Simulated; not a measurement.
# Ti: the cost of one run

Computed with an electronic-structure code (DFT r2SCAN, scalar-relativistic, plane waves, PAW, unless a step's input says otherwise).

3 further runs of the same task are left out: 3 set aside as unsound or not needed.

## 1. The structure to begin with

It takes space group Fm-3m (No. 225, cubic). The conventional cell has a = 4.110 Å, b = 4.110 Å, c = 4.110 Å, α = 90.00°, β = 90.00°, γ = 90.00°. Around Ti (site symmetry m-3m) lie 12 Ti at 2.91 Å.

Coordinates:

```
CELL_PARAMETERS angstrom
0.00000 2.05515 2.05515
2.05515 0.00000 2.05515
2.05515 2.05515 0.00000
ATOMIC_POSITIONS crystal
Ti 0.00000 0.00000 0.00000
```

This cell was relaxed beforehand with the same method: volume 17.36 Å³/atom, gap on the mesh none (metal).

The other end member, Zr, comes from an earlier run at this level (1 atoms, E(σ→0) -4194.9645 eV, gap none (metal)).

## 2. The supercell

The supercell (0 -1 1; -1 1 1; -1 0 -1, in the relaxed cell's vectors) has 3 atoms and 3 Ti sites. Mesh and smearing are the same for all, so that energies can be compared.

## 3. End member Ti in the supercell

Input file input.yaml:

```yaml
crystal:
  lattice:
    - [0.0, 2.0551516173, -2.0551516173]
    - [4.1103032347, 0.0, 0.0]
    - [-2.0551516173, -4.1103032347, -2.0551516173]
  atoms:
    - { symbol: Ti, position: [0.3333333333, 0.3333333333, 0.6666666667] }
    - { symbol: Ti, position: [0.6666666667, 0.6666666667, 0.3333333333] }
    - { symbol: Ti, position: [0.0, 0.0, 0.0] }
basis:
  ecutwfc: 500
kpoints:
  mp_grid: { grid: [14, 14, 14] }
hamiltonian:
  xc: r2scan
scf:
  occupations: { method: gaussian, width: 0.1 }
output:
  forces: true
  stress: true
  eigenvalues: true
relax:
  adjacent_minimum: "off"
  f_tol: 0.015
  max_steps: 60
  cell: { stress_tol: 0.15 }
```

On the command line:

```
> dft run input.yaml --threads 1 --pin off --max-ram 2560MiB --backend cpu --events-out ev --progress --plain --runs-dir out
```

What time and memory should one allow on 1 thread of Arm Neoverse V2, shared host?

About 98 s, with a peak of 0.85 GiB.
